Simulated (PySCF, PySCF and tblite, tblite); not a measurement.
# C₆H₈N₂O: a path driven as a shift of bonds, and NMR exchange

Aim: the barrier and rate of a shift of bonds in C₆H₈N₂O (`CCc1cc(C=O)n[nH]1`), and what it does to NMR lines.

Computed with tblite 0.8.0 (tight binding) and PySCF 2.14.0 (DFT, with response routines of our own); each step states its level. Atoms count from 0 throughout.

## Step 1: The starting structure

17 atoms, charge 0, multiplicity 1; geometry from: force field or distance geometry start.

Bonds of the start (Å): C0–C1 1.52, C0–H10 1.11, C0–H11 1.09, C0–H9 1.09, C1–C2 1.50, C1–H12 1.11, C1–H13 1.09, C2–C3 1.38, C2–N8 1.36, C3–C4 1.43, C3–H14 1.07, C4–C5 1.46, C4–N7 1.34, C5–H15 1.11, C5–O6 1.23, N7–N8 1.34, N8–H16 1.02.

## Step 2: GFN2-xTB relaxation, start minimum

The job: settings as JSON, then the geometry in Å.

```
{"job": {"xc": "GFN2-xTB", "basis": "xTB", "kind": "relax"}, "charge": 0, "multiplicity": 1}
C     -2.496900    -0.578200     0.084500
C     -1.637300     0.624600     0.423100
C     -0.177800     0.305000     0.277200
C      0.672900     0.468000    -0.798700
C      1.926700    -0.018000    -0.326800
C      3.172600    -0.076500    -1.080400
O      3.303000     0.299500    -2.246000
N      1.857200    -0.433800     0.943800
N      0.572500    -0.233200     1.280100
H     -2.351300    -0.895500    -0.946200
H     -3.566200    -0.321400     0.202300
H     -2.291000    -1.432000     0.738100
H     -1.842600     0.937100     1.472700
H     -1.894400     1.462900    -0.217700
H      0.441200     0.866900    -1.767900
H      4.031700    -0.486300    -0.506200
H      0.272600    -0.477200     2.220400
```

The run is started by

```console
$ OMP_NUM_THREADS=1 python ens_run.py task.json out
```

The driver reads the study from task.json and runs its stages one after another.

Standard output:

```text
step      E/eV     max force
  0    -729.40369    1.879
  1    -729.44737    2.144
  2    -729.47561    0.322
  3    -729.48006    0.136
  4    -729.48272    0.076
  5    -729.48350    0.083
  6    -729.48409    0.076
  7    -729.48470    0.066
  8    -729.48520    0.056
  9    -729.48552    0.040
 10    -729.48573    0.044
 11    -729.48590    0.040
 12    -729.48609    0.046
 13    -729.48632    0.036
 14    -729.48656    0.036
 15    -729.48679    0.037
 16    -729.48702    0.035
 17    -729.48724    0.042
 18    -729.48744    0.029
 19    -729.48761    0.034
 20    -729.48774    0.031
 21    -729.48783    0.019
 22    -729.48787    0.016
 23    -729.48790    0.012
 24    -729.48793    0.012
 25    -729.48796    0.013
 26    -729.48799    0.012
 27    -729.48801    0.010
 28    -729.48803    0.013
 29    -729.48806    0.013
 30    -729.48810    0.015
 31    -729.48814    0.015
 32    -729.48818    0.017
 33    -729.48821    0.016
 34    -729.48825    0.019
 35    -729.48829    0.016
 36    -729.48833    0.014
 37    -729.48837    0.013
 38    -729.48840    0.012
 39    -729.48842    0.010
 40    -729.48843    0.009
 41    -729.48844    0.009
 42    -729.48844    0.008
 43    -729.48846    0.009
 44    -729.48847    0.009
 45    -729.48849    0.009
 46    -729.48850    0.009
 47    -729.48852    0.010
 48    -729.48853    0.008
 49    -729.48854    0.006
 50    -729.48854    0.006
 51    -729.48855    0.005
 52    -729.48855    0.005
 53    -729.48856    0.004
 54    -729.48856    0.004
 55    -729.48856    0.004
 56    -729.48856    0.004
 57    -729.48856    0.003
 58    -729.48857    0.003
 59    -729.48857    0.003
 60    -729.48857    0.004
 61    -729.48857    0.004
 62    -729.48857    0.003
```

Relaxing gained 0.085 eV and moved the atoms by 0.04 Å on average (rms).

## Step 3: Relaxed scan, to the middle

The job: settings as JSON, then the geometry in Å.

```
{"job": {"xc": "GFN2-xTB", "basis": "xTB", "coordinate": [["d", [16, 8], 1], ["d", [16, 7], -1]], "kind": "drive"}, "charge": 0, "multiplicity": 1}
C     -2.482363    -0.593183     0.095948
C     -1.635669     0.634843     0.441677
C     -0.186347     0.344855     0.274474
C      0.662570     0.497102    -0.795743
C      1.908192    -0.007100    -0.353979
C      3.162382    -0.090151    -1.082278
O      3.333504     0.271510    -2.219785
N      1.811155    -0.437272     0.903577
N      0.559347    -0.221852     1.257782
H     -2.305609    -0.893741    -0.933656
H     -3.538764    -0.367432     0.215542
H     -2.231288    -1.429192     0.745109
H     -1.833035     0.936513     1.473365
H     -1.909724     1.461197    -0.215359
H      0.449456     0.909325    -1.759282
H      3.978740    -0.532051    -0.480616
H      0.250455    -0.471340     2.185702
```

Standard output:

```text
point  coordinate     E/eV
  0     -0.902     -729.42208
  1     -0.785     -729.22286
  2     -0.658     -728.88422
  3     -0.510     -728.39336
  4     -0.304     -727.73611
  5      0.001     -727.42972
```

The highest point is number 5, 45.9 kcal/mol above the first.

## Step 4: Relaxed scan, from the middle, back

The job: settings as JSON, then the geometry in Å.

```
{"job": {"xc": "GFN2-xTB", "basis": "xTB", "coordinate": [["d", [16, 8], 1], ["d", [16, 7], -1]], "kind": "drive"}, "charge": 0, "multiplicity": 1}
C     -2.581081    -0.567918     0.056019
C     -1.700094     0.634453     0.400218
C     -0.257056     0.276969     0.306715
C      0.635750     0.485622    -0.738020
C      1.854851    -0.052141    -0.307627
C      3.141098    -0.097710    -0.987815
O      3.368570     0.372935    -2.073044
N      1.692502    -0.614888     0.904163
N      0.357981    -0.402793     1.286390
H     -2.374011    -0.915525    -0.953084
H     -3.629916    -0.289670     0.119362
H     -2.386842    -1.383104     0.748280
H     -1.923646     0.960756     1.417723
H     -1.909704     1.455397    -0.287215
H      0.439550     0.931874    -1.691057
H      3.920911    -0.619694    -0.400290
H      1.323558    -0.143582     1.931917
```

Standard output:

```text
point  coordinate     E/eV
  0     -0.203     -727.57882
  1     -0.402     -728.04242
  2     -0.548     -728.52620
  3     -0.657     -728.87978
  4     -0.754     -729.14834
  5     -0.844     -729.33867
  6     -0.929     -729.45041
  7     -1.011     -729.48739
```

## Step 5: Relaxed scan, from the middle, on

job is that of step 4.

Standard output:

```text
point  coordinate     E/eV
  0      0.203     -727.58193
  1      0.395     -728.00782
  2      0.541     -728.45973
  3      0.657     -728.83504
  4      0.754     -729.10173
  5      0.844     -729.29274
  6      0.930     -729.40738
  7      1.013     -729.44644
```

## Step 6: Nudged elastic band, leg 1

The job: settings as JSON, then the geometry in Å.

```
{"job": {"xc": "GFN2-xTB", "basis": "xTB", "kind": "neb"}, "charge": 0, "multiplicity": 1}
C     -2.496177    -0.584127     0.133202
C     -1.636758     0.651857     0.413088
C     -0.190047     0.345465     0.251402
C      0.674220     0.514081    -0.803921
C      1.908427    -0.015405    -0.359115
C      3.172771    -0.093897    -1.070216
O      3.367181     0.298867    -2.193581
N      1.790151    -0.475242     0.885969
N      0.536716    -0.253711     1.229845
H     -2.327629    -0.937598    -0.880928
H     -3.549795    -0.341977     0.245810
H     -2.251063    -1.389538     0.822188
H     -1.825198     1.004646     1.430356
H     -1.908788     1.447897    -0.280883
H      0.478502     0.951589    -1.759967
H      3.973473    -0.563781    -0.468400
H      0.213477    -0.521748     2.147580
```

Standard output:

```text
image   E - E0 / eV
  0       0.0000
  1       0.1139
  2       0.9063
  3       2.0593
  4       0.4388
  5       0.0452
  6       0.0382
```

The highest point is number 3, 47.5 kcal/mol above the first.

## Step 7: Saddle search, leg 1

The job: settings as JSON, then the geometry in Å.

```
{"job": {"xc": "GFN2-xTB", "basis": "xTB", "kind": "saddle"}, "charge": 0, "multiplicity": 1}
C     -2.577666    -0.580292     0.071806
C     -1.701101     0.627425     0.409266
C     -0.257405     0.271515     0.321743
C      0.635345     0.481906    -0.721384
C      1.856222    -0.049479    -0.288311
C      3.143265    -0.081035    -0.966100
O      3.365202     0.398915    -2.048314
N      1.694525    -0.616122     0.919972
N      0.359854    -0.405267     1.303354
H     -2.376250    -0.923095    -0.940346
H     -3.628658    -0.312943     0.148275
H     -2.369627    -1.395184     0.760515
H     -1.924627     0.961489     1.423917
H     -1.910489     1.443939    -0.284083
H      0.444480     0.929479    -1.674365
H      3.928673    -0.602162    -0.385713
H      1.318257    -0.149089     1.949771
```

Standard output:

```text
step      E/eV     max force
  0    -727.42956   0.0605
  1    -727.43087   0.0375
  2    -727.43125   0.1165
  3    -727.43140   0.0096
  4    -727.43183   0.0300
  5    -727.43160   0.0051
  6    -727.43186   0.0059
  7    -727.43210   0.0114
  8    -727.43231   0.0114
  9    -727.43250   0.0122
 10    -727.43267   0.0110
 11    -727.43286   0.0119
 12    -727.43297   0.0223
 13    -727.43305   0.0141
 14    -727.43308   0.0086
 15    -727.43308   0.0024
lowest wavenumbers (cm-1): -1614.3 27.8 103.3 131.6 149.6 209.9
```

Point group C1; 1 imaginary mode, 1614i cm⁻¹, carried by H16. Steps downhill from it reached both ends.

## Step 8: DFT refinement, start: PBE0-D3(BJ)/def2-SVP

The job: settings as JSON, then the geometry in Å.

```
{"job": {"xc": "PBE0", "basis": "def2-SVP", "kind": "refine"}, "charge": 0, "multiplicity": 1}
C     -2.482363    -0.593183     0.095948
C     -1.635669     0.634843     0.441677
C     -0.186347     0.344855     0.274474
C      0.662570     0.497102    -0.795743
C      1.908192    -0.007100    -0.353979
C      3.162382    -0.090151    -1.082278
O      3.333504     0.271510    -2.219785
N      1.811155    -0.437272     0.903577
N      0.559347    -0.221852     1.257782
H     -2.305609    -0.893741    -0.933656
H     -3.538764    -0.367432     0.215542
H     -2.231288    -1.429192     0.745109
H     -1.833035     0.936513     1.473365
H     -1.909724     1.461197    -0.215359
H      0.449456     0.909325    -1.759282
H      3.978740    -0.532051    -0.480616
H      0.250455    -0.471340     2.185702
```

Standard output:

```text
step      E/eV     max force
  0    -11357.89468   0.8876
  1    -11357.94379   0.1314
  2    -11357.94373   0.1487
  3    -11357.94289   0.2275
  4    -11357.94470   0.0317
  5    -11357.94493   0.0341
  6    -11357.94502   0.0763
  7    -11357.94525   0.0281
  8    -11357.94542   0.0195
  9    -11357.94538   0.0410
 10    -11357.94548   0.0159
 11    -11357.94549   0.0108
```

Run time: 3.8 min. Hardware: 1 thread of Arm Neoverse V1, shared host; peak memory 0.65 GiB.

Gain 0.051 eV; displacement 0.16 Å root mean square.

**DFT refinement, saddle of leg 1: PBE0-D3(BJ)/def2-SVP**

The job: settings as JSON, then the geometry in Å.

```
{"job": {"xc": "PBE0", "basis": "def2-SVP", "kind": "refine"}, "charge": 0, "multiplicity": 1}
C     -2.548448    -0.534246    -0.081904
C     -1.700684     0.583384     0.528526
C     -0.249974     0.268203     0.411066
C      0.579368     0.355415    -0.701149
C      1.841404    -0.063932    -0.265309
C      3.092789    -0.147119    -1.003719
O      3.243205     0.185340    -2.151674
N      1.766119    -0.448980     1.022228
N      0.442972    -0.236270     1.442390
H     -2.310661    -0.660779    -1.135425
H     -3.605057    -0.296248     0.010410
H     -2.355664    -1.473376     0.430782
H     -1.952091     0.698501     1.583882
H     -1.907564     1.522767     0.011221
H      0.317504     0.648512    -1.696588
H      3.925101    -0.553083    -0.397803
H      1.421681     0.151911     1.993066
```

Standard output:

```text
step      E/eV     max force
  0    -11355.51842   1.3673
  1    -11355.61275   0.4433
  2    -11355.61605   0.3145
  3    -11355.61926   0.1124
  4    -11355.61883   0.1517
  5    -11355.61586   0.6303
  6    -11355.61979   0.1024
  7    -11355.61991   0.0611
  8    -11355.61996   0.0589
  9    -11355.62004   0.0626
 10    -11355.61737   0.2582
 11    -11355.62012   0.0067
```

Wall time 4 min (1 thread of Arm Neoverse V1, shared host); peak memory 0.66 GiB.

Relaxing gained 0.102 eV and moved the atoms by 0.12 Å on average (rms).

## Step 9: DFT refinement, end: PBE0-D3(BJ)/def2-SVP

The job: settings as JSON, then the geometry in Å.

```
{"job": {"xc": "PBE0", "basis": "def2-SVP", "kind": "refine"}, "charge": 0, "multiplicity": 1}
C     -2.582233    -0.521978    -0.127327
C     -1.778913     0.633118     0.472533
C     -0.317786     0.353065     0.408441
C      0.516365     0.362716    -0.718396
C      1.773538     0.001163    -0.246931
C      3.040113    -0.165331    -0.924332
O      3.233164    -0.002978    -2.102831
N      1.617504    -0.197174     1.091280
N      0.376153     0.010151     1.488207
H     -2.309193    -0.677038    -1.168550
H     -3.646382    -0.306387    -0.075589
H     -2.386597    -1.440243     0.421127
H     -2.058135     0.774420     1.516919
H     -1.995023     1.551522    -0.077676
H      0.258817     0.599484    -1.729489
H      3.864169    -0.470333    -0.243681
H      2.323903    -0.466799     1.758723
```

Standard output:

```text
step      E/eV     max force
  0    -11357.80804   0.7651
  1    -11357.85079   0.1591
  2    -11357.85150   0.0468
  3    -11357.85154   0.0124
```

It took 82 s on 1 thread of Arm Neoverse V1, shared host; peak memory 0.66 GiB.

The energy fell by 0.043 eV, and the atoms moved 0.04 Å (root mean square).

## Step 10: Shieldings, start: BP86/pcSseg-1

The job: settings as JSON, then the geometry in Å.

```
{"job": {"kind": "nmr", "xc": "BP86", "basis": "pcSseg-1", "pop": false}, "charge": 0, "multiplicity": 1}
C     -2.532297    -0.599477     0.211677
C     -1.637868     0.629017     0.365018
C     -0.184368     0.330113     0.212331
C      0.709811     0.563155    -0.812487
C      1.928474    -0.002596    -0.362379
C      3.224084    -0.041998    -1.048626
O      3.424065     0.427722    -2.141745
N      1.795730    -0.544609     0.847726
N      0.531914    -0.335787     1.165522
H     -2.396206    -1.062473    -0.777024
H     -3.593022    -0.328941     0.321589
H     -2.302855    -1.365418     0.969283
H     -1.814053     1.101707     1.346716
H     -1.905958     1.385220    -0.386912
H      0.529976     1.069588    -1.756934
H      4.027841    -0.553967    -0.463028
H      0.187735    -0.659224     2.061752
```

Standard output:

```text
coarse grid: 14688 points
cycle   1  E = -417.8500965568  dE =  1.376e+00  |g| = 9.508e-01  |ddm| = 3.958e+00
cycle   2  E = -414.3490640529  dE =  3.501e+00  |g| = 3.140e+00  |ddm| = 6.584e+00
cycle   3  E = -417.8521000862  dE = -3.503e+00  |g| = 7.914e-01  |ddm| = 6.537e+00
cycle   4  E = -418.0358173128  dE = -1.837e-01  |g| = 2.198e-01  |ddm| = 9.779e-01
cycle   5  E = -418.0323211408  dE =  3.496e-03  |g| = 2.591e-01  |ddm| = 4.102e-01
cycle   6  E = -418.0458506598  dE = -1.353e-02  |g| = 6.860e-02  |ddm| = 2.580e-01
cycle   7  E = -418.0469718566  dE = -1.121e-03  |g| = 1.852e-02  |ddm| = 8.287e-02
cycle   8  E = -418.0470512135  dE = -7.936e-05  |g| = 5.442e-03  |ddm| = 2.181e-02
cycle   9  E = -418.0470544497  dE = -3.236e-06  |g| = 3.839e-03  |ddm| = 7.471e-03
cycle  10  E = -418.0470576116  dE = -3.162e-06  |g| = 1.059e-03  |ddm| = 4.297e-03
final grid: 143416 points
cycle  11  E = -418.1302406270  dE = -4.272e-05  |g| = 1.102e-02  |ddm| = 4.875e-02
cycle  12  E = -418.1300526347  dE =  1.880e-04  |g| = 3.190e-02  |ddm| = 4.240e-02
cycle  13  E = -418.1302623497  dE = -2.097e-04  |g| = 3.622e-03  |ddm| = 3.439e-02
cycle  14  E = -418.1302654980  dE = -3.148e-06  |g| = 6.148e-04  |ddm| = 3.440e-03
cycle  15  E = -418.1302656023  dE = -1.043e-07  |g| = 4.040e-04  |ddm| = 1.022e-03
cycle  16  E = -418.1302655907  dE =  1.160e-08  |g| = 9.901e-05  |ddm| = 3.977e-04
cycle  17  E = -418.1302655929  dE = -2.223e-09  |g| = 2.851e-05  |ddm| = 9.426e-05
cycle  18  E = -418.1302655931  dE = -1.594e-10  |g| = 1.098e-05  |ddm| = 2.865e-05
converged SCF energy = -418.1302655931

GIAO shielding tensors (ppm)
atom      isotropic    diamagn.    paramagn.     s11        s22        s33       span
  0 C      160.936     246.248     -85.313    149.524    153.728    179.555     30.031
  1 C      156.623     246.509     -89.887    143.443    158.247    168.178     24.735
  2 C       33.518     257.844    -224.326    -34.951     14.602    120.902    155.854
  3 C       72.596     256.265    -183.669      0.622     62.183    154.983    154.361
  4 C       25.609     259.542    -233.933    -28.787      0.324    105.291    134.077
  5 C       -6.705     241.016    -247.721    -91.438     -9.771     81.093    172.531
  6 O     -313.759     399.273    -713.032   -918.552   -397.430    374.706   1293.258
  7 N      -85.752     328.871    -414.622   -354.409    -76.593    173.748    528.157
  8 N       36.929     329.216    -292.287    -66.661     69.280    108.169    174.830
  9 H       30.074      29.803       0.271     26.214     28.799     35.209      8.995
 10 H       29.904      26.907       2.997     26.002     26.803     36.906     10.904
 11 H       30.192      30.219      -0.027     25.638     29.601     35.336      9.698
 12 H       28.694      29.618      -0.923     24.761     27.425     33.898      9.137
 13 H       28.576      30.315      -1.739     23.483     28.307     33.937     10.454
 14 H       24.651      34.271      -9.620     21.948     24.380     27.624      5.675
 15 H       21.241      24.001      -2.760     18.750     21.089     23.886      5.136
 16 H       22.429      35.144     -12.716     16.983     24.016     26.287      9.304
```

It took 45 s on 1 thread of Arm Neoverse V1, shared host; peak memory 0.77 GiB.

In short: HOMO -5.74 eV, LUMO -2.31 eV; dipole 5.50 D.

## Step 11: Shieldings, saddle of leg 1: BP86/pcSseg-1

The job: settings as JSON, then the geometry in Å.

```
{"job": {"kind": "nmr", "xc": "BP86", "basis": "pcSseg-1", "pop": false}, "charge": 0, "multiplicity": 1}
C     -2.604554    -0.547263    -0.002789
C     -1.696902     0.586874     0.467857
C     -0.246956     0.248187     0.352804
C      0.622013     0.386185    -0.728515
C      1.859217    -0.075908    -0.271901
C      3.153938    -0.100163    -0.969492
O      3.315108     0.310719    -2.090964
N      1.737371    -0.571771     0.975130
N      0.400464    -0.367241     1.367975
H     -2.424785    -0.787391    -1.061723
H     -3.664382    -0.274121     0.108545
H     -2.422004    -1.460013     0.583279
H     -1.911848     0.823511     1.521493
H     -1.898538     1.499138    -0.114632
H      0.404538     0.769393    -1.723514
H      3.989109    -0.535647    -0.367793
H      1.388212     0.095512     1.954239
```

Standard output:

```text
coarse grid: 14688 points
cycle   1  E = -417.7782873890  dE =  1.357e+00  |g| = 9.440e-01  |ddm| = 3.956e+00
cycle   2  E = -414.7780731085  dE =  3.000e+00  |g| = 2.990e+00  |ddm| = 4.035e+00
cycle   3  E = -417.7136225220  dE = -2.936e+00  |g| = 9.241e-01  |ddm| = 3.932e+00
cycle   4  E = -417.9560274883  dE = -2.424e-01  |g| = 2.387e-01  |ddm| = 1.042e+00
cycle   5  E = -417.9350105440  dE =  2.102e-02  |g| = 3.825e-01  |ddm| = 5.351e-01
cycle   6  E = -417.9683639416  dE = -3.335e-02  |g| = 6.574e-02  |ddm| = 3.538e-01
cycle   7  E = -417.9692765885  dE = -9.126e-04  |g| = 2.086e-02  |ddm| = 6.818e-02
cycle   8  E = -417.9693807608  dE = -1.042e-04  |g| = 6.139e-03  |ddm| = 2.465e-02
cycle   9  E = -417.9693886698  dE = -7.909e-06  |g| = 2.414e-03  |ddm| = 7.191e-03
final grid: 143416 points
cycle  10  E = -418.0530864303  dE = -4.848e-05  |g| = 1.149e-02  |ddm| = 4.812e-02
cycle  11  E = -418.0528844240  dE =  2.020e-04  |g| = 3.297e-02  |ddm| = 4.012e-02
cycle  12  E = -418.0531099074  dE = -2.255e-04  |g| = 3.955e-03  |ddm| = 3.348e-02
cycle  13  E = -418.0531137356  dE = -3.828e-06  |g| = 5.459e-04  |ddm| = 3.772e-03
cycle  14  E = -418.0531138145  dE = -7.892e-08  |g| = 3.216e-04  |ddm| = 9.125e-04
cycle  15  E = -418.0531138373  dE = -2.281e-08  |g| = 1.121e-04  |ddm| = 3.564e-04
cycle  16  E = -418.0531138399  dE = -2.590e-09  |g| = 3.470e-05  |ddm| = 1.111e-04
cycle  17  E = -418.0531138401  dE = -2.499e-10  |g| = 9.647e-06  |ddm| = 3.506e-05
converged SCF energy = -418.0531138401

GIAO shielding tensors (ppm)
atom      isotropic    diamagn.    paramagn.     s11        s22        s33       span
  0 C      159.709     245.765     -86.056    149.028    150.576    179.522     30.493
  1 C      153.333     246.388     -93.055    139.315    154.746    165.937     26.622
  2 C        9.199     257.039    -247.840    -57.594    -26.810    112.001    169.595
  3 C       53.254     255.465    -202.211    -32.197     40.250    151.708    183.905
  4 C       14.849     260.544    -245.695    -45.068     -9.127     98.741    143.809
  5 C       -4.890     240.667    -245.558    -88.002    -10.006     83.337    171.338
  6 O     -334.169     399.825    -733.994   -976.423   -397.882    371.798   1348.221
  7 N      -54.520     329.536    -384.056   -249.842    -85.958    172.240    422.083
  8 N      -53.758     323.869    -377.626   -252.205    -73.587    164.518    416.723
  9 H       30.040      29.842       0.198     25.811     29.161     35.147      9.337
 10 H       29.858      26.608       3.251     26.194     26.600     36.781     10.588
 11 H       29.863      29.259       0.604     25.734     29.004     34.851      9.116
 12 H       28.459      29.410      -0.951     24.323     27.570     33.485      9.162
 13 H       28.615      30.323      -1.708     24.461     27.633     33.752      9.292
 14 H       23.588      34.404     -10.816     20.946     22.556     27.263      6.318
 15 H       21.038      24.241      -3.202     18.365     21.247     23.503      5.138
 16 H       17.426      27.796     -10.370      4.575     23.087     24.616     20.042
```

Run time: 42 s. Hardware: 1 thread of Arm Neoverse V1, shared host; peak memory 0.71 GiB.

Key values: HOMO -6.15 eV, LUMO -2.95 eV; dipole 2.95 D.

(Continued in part 2 of 2.)
